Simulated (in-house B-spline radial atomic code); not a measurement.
# Excited states and polarisability of Sg⁸⁸⁺ by several methods

Aim: excitation energies, oscillator strengths, polarisability and C6 of Sg⁸⁸⁺ by linear response on several mean fields, with the cost of each.

Program: in-house B-spline radial atomic code version 1. Level of theory: linear response of a closed shell, each method with its own adiabatic kernel; spin-free one-electron X2C, finite nucleus; B-spline basis; no spin-orbit coupling, no double excitations; only terms of natural parity, (−1)^L, with L up to 3 are computed. These are calculated values, not measurements, unless marked.

### 1 The atom as given

```
element       : seaborgium (Z = 106)
charge        : +88
configuration : [Ne] 3s2 3p6
runs          : TDHF; PBE; BSE on G0W0@HF; exchange-only LDA; PBE0; CAM-B3LYP
```

The outer shells:

Sg⁸⁸⁺
```
[Ne] core
3s [↑↓]
3p [↑↓][↑↓][↑↓]
```

Rows of excitations, here in order of energy, give L, multiplicity, 0 for full response or 1 for Tamm-Dancoff, hole, particle, weight of that channel, energy (hartree) and multipole strength; threshold is minus the highest occupied level of the method. polarisability lists the dipole (1), quadrupole (2) and octupole (3) values; f_sum adds the dipole strengths of the shells that respond, at most the outer three principal shells; real and imaginary give α at real and imaginary frequencies.

### 2 TDHF

Settings of the run:

```ini
Z = 106
electrons = 18.0
configuration = [Ne] 3s2 3p6
hamiltonian = x2c
method = hf
box_radius = 1.65
rms_radius = 5.966643181944908
intervals = 60
```

Command:

```console
> python run_td.py task.json out
```

One command runs all members of the session, one after another, from task.json.

The program writes no log. Results of the run, from its result record (rounded, main fields):

```text
{
  "status": "converged",
  "c6 [hartree bohr^6]": 1.578926e-05,
  "f_sum": 15.9487,
  "imaginary [hartree, bohr^3]": {
    "u": [0.0, 25.2, 58.8, 101.0, 168.0, 252.0, 378.0, 588.0, 840.0, 1260.0, 2100.0, 4200.0],
    "alpha": [0.000587178, 0.000481154, 0.000282999, 0.000163173, 9.41563e-05, 6.05443e-05, 3.77575e-05, 2.13928e-05, 1.29363e-05, 6.9333e-06, 2.92786e-06, 8.22156e-07]
  },
  "real [hartree, bohr^3]": {"omega": [4.98, 12.5, 19.9, 27.4, 34.9, 39.8, 44.8], "alpha": [0.000592426, 0.000622102, 0.000685834, 0.000812438, 0.00108751, 0.00150302, 0.00278311]},
  "excitations": [
    [1, 3, 0, "3p", "3d", 1.0, 44.6504, 0.0],
    [1, 3, 1, "3p", "3d", 1.0, 44.6622, 0.0],
    [3, 3, 0, "3p", "3d", 1.0, 45.1583, 0.0],
    [3, 3, 1, "3p", "3d", 1.0, 45.1933, 0.0],
    [3, 1, 0, "3p", "3d", 1.0, 46.1923, 0.00014484],
    [3, 1, 1, "3p", "3d", 1.0, 46.1985, 0.00014312],
    [1, 1, 0, "3p", "3d", 1.0, 49.8027, 1.2833],
    [1, 1, 1, "3p", "3d", 1.0, 50.0147, 1.4153],
    [2, 3, 0, "3s", "3d", 1.0, 118.079, 0.0],
    [2, 3, 1, "3s", "3d", 1.0, 118.082, 0.0],
    [2, 1, 0, "3s", "3d", 1.0, 119.465, 0.016794],
    [2, 1, 1, "3s", "3d", 1.0, 119.472, 0.017071],
    [1, 3, 0, "3p", "4s", 1.0, 212.364, 0.0],
    [1, 3, 1, "3p", "4s", 1.0, 212.366, 0.0],
    "... 82 more rows left out ..."
  ],
  "polarisability [au]": {"1": 0.0005871782, "2": 4.008974e-06, "3": 1.40356e-07},
  "threshold [hartree]": 522.2186,
  "highest [hartree]": ["3p", -522.2186],
  "lowest_empty [hartree]": -468.8126,
  "responding_from_n": 1,
  "orbital_gaps [hartree]": {"3p-4s": 217.4652, "3p-4p": 245.4189, "3p-3d": 53.40595, "3p-4f": 274.2296}
}
```

Run time: 0.8 s. Hardware: 1 thread of Arm Neoverse N1, shared host; peak memory 0.12 GiB.

The first dipole-allowed state is 3p→3d ¹P, 1355.2 eV (f = 1.28). Without spin-orbit coupling the levels of so heavy an atom are a model. α = 0.0005872 bohr³.

The same in eV, as far as full and Tamm-Dancoff orders agree and the box is not felt:

```
   state  weight  full (eV)  Tamm-Dancoff (eV)      f
3p→3d ³P    1.00     1215.0             1215.3      -
3p→3d ³F    1.00     1228.8             1229.8      -
3p→3d ¹F    1.00     1257.0             1257.1      -
3p→3d ¹P    1.00     1355.2             1361.0   1.28
3s→3d ³D    1.00     3213.1             3213.2      -
3s→3d ¹D    1.00     3250.8             3251.0      -
3p→4s ³P    1.00     5778.7             5778.8      -
3p→4s ¹P    1.00     5789.2             5789.2  0.616
3p→4p ³S    1.00     6525.1             6525.1      -
3p→4p ³D    1.00     6542.2             6542.2      -
3p→4p ¹D    1.00     6549.5             6549.5      -
3p→4p ¹S    1.00     6605.1             6605.8      -
3p→4d ³P    1.00     7052.9             7052.9      -
3p→4d ³F    1.00     7059.7             7059.7      -
```

### 3 PBE

Settings: those of step 2 with these lines changed.

```diff
@@ -4,3 +4,3 @@
 hamiltonian = x2c
-method = hf
+method = pbe,pbe
 box_radius = 1.65
```

From the record:

```text
{
  "status": "converged",
  "c6 [hartree bohr^6]": 1.574446e-05,
  "f_sum": 15.9485,
  "excitations": [
    [1, 3, 0, "3p", "3d", 1.0, 44.8602, 0.0],
    [1, 3, 1, "3p", "3d", 1.0, 44.8711, 0.0],
    [3, 3, 0, "3p", "3d", 1.0, 45.0353, 0.0],
    [3, 3, 1, "3p", "3d", 1.0, 45.0451, 0.0],
    [3, 1, 0, "3p", "3d", 1.0, 46.0538, 0.00014006],
    [3, 1, 1, "3p", "3d", 1.0, 46.0548, 0.00014124],
    [1, 1, 0, "3p", "3d", 1.0, 49.9915, 1.2873],
    [1, 1, 1, "3p", "3d", 1.0, 50.2035, 1.4198],
    [2, 3, 0, "3s", "3d", 1.0, 116.106, 0.0],
    [2, 3, 1, "3s", "3d", 1.0, 116.109, 0.0],
    [2, 1, 0, "3s", "3d", 1.0, 117.463, 0.016107],
    [2, 1, 1, "3s", "3d", 1.0, 117.469, 0.016369],
    "... 84 more rows left out ..."
  ],
  "polarisability [au]": {"1": 0.0005850466, "2": 4.026452e-06, "3": 1.389485e-07},
  "threshold [hartree]": 518.633,
  "highest [hartree]": ["3p", -518.633],
  "lowest_empty [hartree]": -472.8054,
  "orbital_gaps [hartree]": {"3p-4s": 211.5784, "3p-4p": 239.5627, "3p-3d": 45.82758, "3p-4f": 267.5969}
}
```

Run time: 0.7 s. Hardware: 1 thread of Arm Neoverse N1, shared host; peak memory 0.12 GiB.

The first dipole-allowed state is 3p→3d ¹P, 1360.3 eV (f = 1.29). Without spin-orbit coupling the levels of so heavy an atom are a model. α = 0.0005850 bohr³.

### 4 BSE on G0W0@HF

Settings: those of step 3 with these lines changed.

```diff
@@ -4,3 +4,3 @@
 hamiltonian = x2c
-method = pbe,pbe
+method = bse
 box_radius = 1.65
```

From the record:

```text
{
  "status": "converged",
  "c6 [hartree bohr^6]": 1.573667e-05,
  "f_sum": 15.9561,
  "excitations": [
    [1, 3, 0, "3p", "3d", 1.0, 44.7632, 0.0],
    [1, 3, 1, "3p", "3d", 1.0, 44.7731, 0.0],
    [3, 3, 0, "3p", "3d", 1.0, 45.2615, 0.0],
    [3, 3, 1, "3p", "3d", 1.0, 45.2859, 0.0],
    [3, 1, 0, "3p", "3d", 1.0, 46.2865, 0.000144],
    [3, 1, 1, "3p", "3d", 1.0, 46.2893, 0.00014323],
    [1, 1, 0, "3p", "3d", 1.0, 49.9073, 1.2849],
    [1, 1, 1, "3p", "3d", 1.0, 50.1263, 1.4194],
    [2, 3, 0, "3s", "3d", 1.0, 118.174, 0.0],
    [2, 3, 1, "3s", "3d", 1.0, 118.177, 0.0],
    [2, 1, 0, "3s", "3d", 1.0, 119.552, 0.016715],
    [2, 1, 1, "3s", "3d", 1.0, 119.559, 0.016993],
    "... 84 more rows left out ..."
  ],
  "polarisability [au]": {"1": 0.0005855601, "2": 4.001982e-06, "3": 1.396256e-07},
  "threshold [hartree]": 522.2946,
  "highest [hartree]": ["3p", -522.2186],
  "lowest_empty [hartree]": -468.8126,
  "orbital_gaps [hartree]": {"3p-4s": 217.4652, "3p-4p": 245.4189, "3p-3d": 53.40595, "3p-4f": 274.2296}
}
```

Wall time 1.2 s (1 thread of Arm Neoverse N1, shared host); peak memory 0.12 GiB.

The first dipole-allowed state is 3p→3d ¹P, 1358.0 eV (f = 1.28). Without spin-orbit coupling the levels of so heavy an atom are a model. α = 0.0005856 bohr³.

### 5 exchange-only LDA

Settings: those of step 4 with these lines changed.

```diff
@@ -4,3 +4,3 @@
 hamiltonian = x2c
-method = bse
+method = lda,
 box_radius = 1.65
```

From the record:

```text
{
  "status": "converged",
  "c6 [hartree bohr^6]": 1.572584e-05,
  "f_sum": 15.9498,
  "excitations": [
    [1, 3, 0, "3p", "3d", 1.0, 44.7883, 0.0],
    [1, 3, 1, "3p", "3d", 1.0, 44.7975, 0.0],
    [3, 3, 0, "3p", "3d", 1.0, 45.1053, 0.0],
    [3, 3, 1, "3p", "3d", 1.0, 45.1104, 0.0],
    [3, 1, 0, "3p", "3d", 1.0, 46.1027, 0.00013929],
    [3, 1, 1, "3p", "3d", 1.0, 46.1057, 0.0001412],
    [1, 1, 0, "3p", "3d", 1.0, 49.9233, 1.2835],
    [1, 1, 1, "3p", "3d", 1.0, 50.1434, 1.4181],
    [2, 3, 0, "3s", "3d", 1.0, 115.794, 0.0],
    [2, 3, 1, "3s", "3d", 1.0, 115.796, 0.0],
    [2, 1, 0, "3s", "3d", 1.0, 117.146, 0.01604],
    [2, 1, 1, "3s", "3d", 1.0, 117.154, 0.01632],
    "... 84 more rows left out ..."
  ],
  "polarisability [au]": {"1": 0.000584991, "2": 4.031248e-06, "3": 1.385401e-07},
  "threshold [hartree]": 518.3357,
  "highest [hartree]": ["3p", -518.3357],
  "lowest_empty [hartree]": -472.658,
  "orbital_gaps [hartree]": {"3p-4s": 211.6965, "3p-4p": 239.6137, "3p-3d": 45.67774, "3p-4f": 267.55}
}
```

It took 0.5 s on 1 thread of Arm Neoverse N1, shared host; peak memory 0.12 GiB.

The first dipole-allowed state is 3p→3d ¹P, 1358.5 eV (f = 1.28). Without spin-orbit coupling the levels of so heavy an atom are a model. α = 0.0005850 bohr³.

### 6 PBE0

Settings: those of step 5 with these lines changed.

```diff
@@ -4,3 +4,3 @@
 hamiltonian = x2c
-method = lda,
+method = pbe0
 box_radius = 1.65
```

From the record:

```text
{
  "status": "converged",
  "c6 [hartree bohr^6]": 1.575553e-05,
  "f_sum": 15.9486,
  "excitations": [
    [1, 3, 0, "3p", "3d", 1.0, 44.8139, 0.0],
    [1, 3, 1, "3p", "3d", 1.0, 44.825, 0.0],
    [3, 3, 0, "3p", "3d", 1.0, 45.0735, 0.0],
    [3, 3, 1, "3p", "3d", 1.0, 45.0877, 0.0],
    [3, 1, 0, "3p", "3d", 1.0, 46.0987, 0.00014126],
    [3, 1, 1, "3p", "3d", 1.0, 46.0992, 0.00014173],
    [1, 1, 0, "3p", "3d", 1.0, 49.9463, 1.2864],
    [1, 1, 1, "3p", "3d", 1.0, 50.1582, 1.4187],
    [2, 3, 0, "3s", "3d", 1.0, 116.607, 0.0],
    [2, 3, 1, "3s", "3d", 1.0, 116.61, 0.0],
    [2, 1, 0, "3s", "3d", 1.0, 117.97, 0.016278],
    [2, 1, 1, "3s", "3d", 1.0, 117.977, 0.016543],
    [1, 3, 0, "3p", "4s", 1.0, 211.644, 0.0],
    [1, 3, 1, "3p", "4s", 1.0, 211.645, 0.0],
    [1, 1, 0, "3p", "4s", 1.0, 212.012, 0.60209],
    [1, 1, 1, "3p", "4s", 1.0, 212.014, 0.59968],
    "... 80 more rows left out ..."
  ],
  "polarisability [au]": {"1": 0.0005855673, "2": 4.021786e-06, "3": 1.392625e-07},
  "threshold [hartree]": 519.5498,
  "highest [hartree]": ["3p", -519.5498],
  "lowest_empty [hartree]": -471.8225,
  "orbital_gaps [hartree]": {"3p-4s": 213.0679, "3p-4p": 241.0459, "3p-3d": 47.72725, "3p-4f": 269.269}
}
```

Wall time 0.9 s (1 thread of Arm Neoverse N1, shared host); peak memory 0.12 GiB.

Lowest ¹P state: 3p→3d ¹P at 1359.1 eV, oscillator strength 1.29. Without spin-orbit coupling the levels of so heavy an atom are a model. α = 0.0005856 bohr³.

### 7 CAM-B3LYP

Settings: those of step 6 with these lines changed.

```diff
@@ -4,3 +4,3 @@
 hamiltonian = x2c
-method = pbe0
+method = camb3lyp
 box_radius = 1.65
```

From the record:

```text
{
  "status": "converged",
  "c6 [hartree bohr^6]": 1.574811e-05,
  "f_sum": 15.9485,
  "excitations": [
    [1, 3, 0, "3p", "3d", 1.0, 44.8003, 0.0],
    [1, 3, 1, "3p", "3d", 1.0, 44.8114, 0.0],
    [3, 3, 0, "3p", "3d", 1.0, 45.0341, 0.0],
    [3, 3, 1, "3p", "3d", 1.0, 45.0474, 0.0],
    [3, 1, 0, "3p", "3d", 1.0, 46.0438, 0.00014086],
    [3, 1, 1, "3p", "3d", 1.0, 46.0443, 0.00014142],
    [1, 1, 0, "3p", "3d", 1.0, 49.9432, 1.2859],
    [1, 1, 1, "3p", "3d", 1.0, 50.1557, 1.4183],
    [2, 3, 0, "3s", "3d", 1.0, 116.46, 0.0],
    [2, 3, 1, "3s", "3d", 1.0, 116.463, 0.0],
    [2, 1, 0, "3s", "3d", 1.0, 117.82, 0.01623],
    [2, 1, 1, "3s", "3d", 1.0, 117.826, 0.016493],
    [1, 3, 0, "3p", "4s", 1.0, 211.308, 0.0],
    [1, 3, 1, "3p", "4s", 1.0, 211.309, 0.0],
    [1, 1, 0, "3p", "4s", 1.0, 211.791, 0.59545],
    [1, 1, 1, "3p", "4s", 1.0, 211.793, 0.59311],
    "... 80 more rows left out ..."
  ],
  "polarisability [au]": {"1": 0.000585424, "2": 4.022559e-06, "3": 1.392565e-07},
  "threshold [hartree]": 519.4329,
  "highest [hartree]": ["3p", -519.4329],
  "lowest_empty [hartree]": -472.011,
  "orbital_gaps [hartree]": {"3p-4s": 212.6654, "3p-4p": 240.4605, "3p-3d": 47.42187, "3p-4f": 268.895}
}
```

Run time: 1 s. Hardware: 1 thread of Arm Neoverse N1, shared host; peak memory 0.13 GiB.

Lowest ¹P state: 3p→3d ¹P at 1359.0 eV, oscillator strength 1.29. Without spin-orbit coupling the levels of so heavy an atom are a model. α = 0.0005854 bohr³.

### 8 What came out

```tsv
run	threshold (eV)	3p→3d ¹P (eV)	3p→3d ³P, Tamm-Dancoff (eV)	α (bohr³)	C6 (hartree bohr⁶)	time
TDHF	14210.3	1355.2	1215.3	0.0005872	1.579e-05	0.8 s
PBE	14112.7	1360.3	1221.0	0.0005850	1.574e-05	0.7 s
BSE on G0W0@HF	14212.4	1358.0	1218.3	0.0005856	1.574e-05	1.2 s
exchange-only LDA	14104.6	1358.5	1219.0	0.0005850	1.573e-05	0.5 s
PBE0	14137.7	1359.1	1219.7	0.0005856	1.576e-05	0.9 s
CAM-B3LYP	14134.5	1359.0	1219.4	0.0005854	1.575e-05	1 s
```

α runs from 0.000585 (exchange-only LDA) to 0.000587 bohr³ (TDHF). The semilocal functionals put the threshold at 14104.6 to 14112.7 eV, under Hartree-Fock's 14210.3 eV, through self-interaction. In this BSE only levels near the gap carry their own quasi-particle shift; deeper ones move rigidly and higher empty ones not at all. Spin-orbit coupling, absent here, splits and mixes these terms strongly in an ion this highly charged, so they need not match single real levels.
